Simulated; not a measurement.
# Sn4C: from a guess to a relaxed structure

Aim: relax a trial structure of Sn4C and see where it ends.

Program: an electronic-structure code. Level of theory: DFT PBE, scalar-relativistic, plane waves, PAW. These are calculated values, not measurements.

2 further runs of the same task are left out: 1 that didn't finish, 1 set aside as unsound or not needed.

### 1 Starting point

Symmetry: P4mm, No. 99, tetragonal system. The conventional cell has a = 5.690 Å, b = 5.690 Å, c = 4.420 Å, α = 90.00°, β = 90.00°, γ = 90.00°. Around Sn (site symmetry m) lie 1 C at 1.99 Å and 2 Sn at 2.19 Å. C (site symmetry 4mm) is surrounded by 4 Sn at 1.99 Å.

Coordinates:

```
CELL_PARAMETERS angstrom
5.68994 0.00000 0.00000
0.00000 5.68994 0.00000
0.00000 0.00000 4.41952
ATOMIC_POSITIONS crystal
Sn 0.72752 0.00000 0.49547
Sn 0.27248 0.00000 0.49547
Sn 0.00000 0.72752 0.49547
Sn 0.00000 0.27248 0.49547
C 0.00000 0.00000 0.77760
```

The cell is invented: random cell by space group and Wyckoff sites (P4mm, No. 99). The dimensions are guesses.

### 2 Probe: one point on a coarse mesh

Input file input.yaml:

```yaml
crystal:
  lattice:
    - [5.68994378, 0.0, 0.0]
    - [0.0, 5.68994378, 0.0]
    - [0.0, 0.0, 4.41951915]
  atoms:
    - { symbol: Sn, position: [0.72751907, 0.0, 0.49547405] }
    - { symbol: Sn, position: [0.27248093, 0.0, 0.49547405] }
    - { symbol: Sn, position: [0.0, 0.72751907, 0.49547405] }
    - { symbol: Sn, position: [0.0, 0.27248093, 0.49547405] }
    - { symbol: C, position: [0.0, 0.0, 0.77760421] }
basis:
  ecutwfc: 420
kpoints:
  mp_grid: { grid: [4, 4, 4] }
hamiltonian:
  xc: pbe
scf:
  occupations: { method: gaussian, width: 0.1 }
  lower_state_search: "off"
output:
  forces: true
  stress: true
  eigenvalues: true
```

Started as:

```console
$ dft run input.yaml --threads 1 --pin off --max-ram 2560MiB --backend cpu --events-out ev --progress --plain --runs-dir out
```

What it wrote (excerpt; [...] marks lines left out):

```text
[...]
SCF converged after 8 iterations
Free energy (F): -24328.475078 eV
[...]
E sigma→0 (E₀):  -24328.472179 eV
Entropy (-TS):   -0.005799 eV (-1.160 meV/atom)
Fermi energy:    8.131377 eV
[...]
--- Forces (eV/Å), atoms counted from 1 ---
  atom   1  Sn   -17.46590478     0.00000000    -2.55759521
  atom   2  Sn    17.46590478     0.00000000    -2.55759521
  atom   3  Sn     0.00000000   -17.46590478    -2.55759521
  atom   4  Sn     0.00000000    17.46590478    -2.55759521
  atom   5  C      0.00000000     0.00000000    10.23050120
[...]
--- Stress (GPa, compression-positive) ---
       74.422240       0.000000       0.000000
        0.000000      74.422240       0.000000
        0.000000       0.000000      15.137391
  P = ⅓ Tr σ = 54.6606 GPa (546.606 kbar)
--- Band table (eV; the first three rows and the last of 18) ---
[...]
```

It took 7.7 s on 1 thread of AMD EPYC 7R43 (Zen 3), shared host; peak memory 0.41 GiB.

Read-out: pressure 54.7 GPa, largest force 17.65 eV/Å, gap on this mesh none (metal). A cheap, loose relaxation comes first.

[end of part 1 of 4]
